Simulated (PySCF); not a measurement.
# Ds⁸³⁺: ionisation energy with spin-orbit coupling

Aim: the ionisation energy of darmstadtium from differences of total energies, at each level of theory, and how far each lands from the tabulated value where there is one.

Program: PySCF 2.14.0. Level of theory: two-component X2C-1e, generalised determinants. These are calculated values, not measurements, unless marked.

**1. The atom as given**

| Property | Result |
| --- | --- |
| Element | darmstadtium (Z = 110) |
| Basis | an even-tempered Gaussian basis (14 s from 36 bohr⁻², ratio 2.8; 13 p from 46 bohr⁻², ratio 2.8; 8 d from 46 bohr⁻², ratio 2.8; 3 f from 160 bohr⁻², ratio 3) |
| Hamiltonian | two-component X2C-1e, Gaussian nucleus, no Breit or QED terms; spin-orbit coupling, run by run: off; screened by Boettger's factors |
| Core shells frozen in the correlated runs | [Ne] (for Ds⁸³⁺) |
| State 1 | Ds⁸³⁺: [Ar] 3d9; 3d3/2 filled at m_j = -3/2, -1/2, +1/2, +3/2; 3d5/2 filled at m_j = -3/2, -1/2, +1/2, +3/2, +5/2 |
| Needed too, but not shown | Ds⁸⁴⁺ [Ar] 3d8 (3F) |
| Methods | GHF, GMP2 |

The outer shells:

Ds83+ [Ar] 3d9
```
[Ar] core
3d [↑↓][↑↓][↑↓][↑↓][↑ ]
```

All steps ran in one process of a driver on top of PySCF, which takes the settings above as its task.

The driver's launch:

```
$ OMP_NUM_THREADS=1 python sorun2.py TASK.json OUT
```

The integrals over 114 functions and the set-up took 0.94 s of CPU time.

**2. Ds⁸³⁺: the ladder of methods**

**GHF (spin-free)**

The program printed:

```text
cycle= 1 E= -37184.8736908051  delta_E= -3.72e+04  |FDS-SDF|= 0.327
cycle= 2 E= -37184.8817864466  delta_E= -0.0081  |FDS-SDF|= 0.0161
cycle= 3 E= -37184.8818158825  delta_E= -2.94e-05  |FDS-SDF|= 0.000892
cycle= 4 E= -37184.8818159700  delta_E= -8.75e-08  |FDS-SDF|= 1.02e-05
cycle= 5 E= -37184.8818159700  delta_E= -1.46e-11  |FDS-SDF|= 2.29e-07
```

Time after the integrals: 7.3 s (1 thread of Neoverse-N1, shared host).

Occupied spinors (without spin-orbit coupling the j labels only name the start):

```csv
spinor shell,electrons,mean energy (eV),weight of the nominal j,rms radius (bohr)
1s1/2,2,-190552.7,1.000,0.0111
2s1/2,2,-43749.9,1.000,0.0456
2p1/2,2,-34897.4,0.667,0.0463
2p3/2,4,-34885.5,0.833,0.0463
3s1/2,2,-16064.4,1.000,0.116
3p1/2,2,-13626.8,0.667,0.126
3p3/2,4,-13612.2,0.833,0.126
3d3/2,4,-12135.2,0.700,0.115
3d5/2,5,-12128.3,0.760,0.115
```

M_J = 5/2, ⟨J²⟩ = 8.750, ⟨L²⟩ = 6.000, ⟨S²⟩ = 0.750.

**GMP2 (spin-free)**

The driver printed no log here.

Time after the integrals: 4.9 s (1 thread of Neoverse-N1, shared host).

With 17 electrons correlated and 58 very high virtual spinors dropped, the MP2 correlation energy is -0.65205 hartree. Largest pairs: 3d3/2-3d5/2 -0.1538, 3d5/2-3d5/2 -0.0911, 3d5/2-3p3/2 -0.0821, 3d3/2-3p3/2 -0.0587, 3d3/2-3d3/2 -0.0581.

**GHF (screened spin-orbit)**

The program printed:

```text
cycle= 1 E= -37495.6539733843  delta_E= -3.75e+04  |FDS-SDF|= 1.98
cycle= 2 E= -37495.7461962268  delta_E= -0.0922  |FDS-SDF|= 0.0358
cycle= 3 E= -37495.7462720548  delta_E= -7.58e-05  |FDS-SDF|= 0.00156
cycle= 4 E= -37495.7462722986  delta_E= -2.44e-07  |FDS-SDF|= 4.81e-05
cycle= 5 E= -37495.7462722989  delta_E= -2.91e-10  |FDS-SDF|= 7.14e-07
```

Time after the integrals: 7.3 s (1 thread of Neoverse-N1, shared host).

The outer occupied spinors:

```csv
spinor shell,electrons,mean energy (eV),weight of the nominal j,rms radius (bohr)
2s1/2,2,-43667.6,1.000,0.0457
2p1/2,2,-42493.2,1.000,0.0375
2p3/2,4,-32652.7,1.000,0.0496
3s1/2,2,-16041.4,1.000,0.116
3p1/2,2,-15553.3,1.000,0.109
3p3/2,4,-13019.8,1.000,0.132
3d3/2,4,-12401.4,1.000,0.112
3d5/2,5,-11947.4,1.000,0.117
```

M_J = 5/2, ⟨J²⟩ = 8.750, ⟨L²⟩ = 6.423, ⟨S²⟩ = 1.174.

**GMP2 (screened spin-orbit)**

This step left no log, only its results.

Time after the integrals: 3 s (1 thread of Neoverse-N1, shared host).

With 17 electrons correlated and 58 very high virtual spinors dropped, the MP2 correlation energy is -0.65489 hartree. Largest pairs: 3d3/2-3d5/2 -0.1554, 3d5/2-3d5/2 -0.0881, 3d5/2-3p3/2 -0.0804, 3d3/2-3p3/2 -0.0612, 3d3/2-3d3/2 -0.0583.

**3. Differences of total energies**

Ionisation energy: Ds⁸³⁺ [Ar] 3d9 [3d3/2^4 3d5/2^5, M_J = 5/2] → Ds⁸⁴⁺ [Ar] 3d8 [3d3/2^4 3d5/2^4, M_J = 4].

```csv
method,value (eV),less the reference (eV)
GHF (spin-free),12112.5,+182.5
GMP2 (spin-free),12114.0,+184.0
GHF (screened spin-orbit),11935.6,+5.6
GMP2 (screened spin-orbit),11937.1,+7.1
```

Reference: 11930 ± 190 eV (theoretical estimate listed by NIST; NIST Atomic Spectra Database, ionization energies). For this ion Breit and QED terms and the two-electron picture change, all absent here, are large against electron correlation. The spin-free rows have the spin-orbit operator switched off.

The differences also use runs on Ds⁸⁴⁺ [Ar] 3d8 (3F), which are not shown here.

**4. Results**

| quantity | value |
| --- | --- |
| ionisation energy, Ds⁸³⁺ | GHF (spin-free) 12112.5, GMP2 (screened spin-orbit) 11937.1 eV; reference 11930 ± 190 |

The methods span 178.39 eV, from GHF (screened spin-orbit) (11935.6) to GMP2 (spin-free) (12114.0). The reference is uncertain or not like for like (spin-orbit coupling or other relativistic terms), so no ranking of close methods is drawn. Spin-orbit coupling moves the difference by -176.902 eV at GMP2. The basis is finite, and no extrapolation was made.
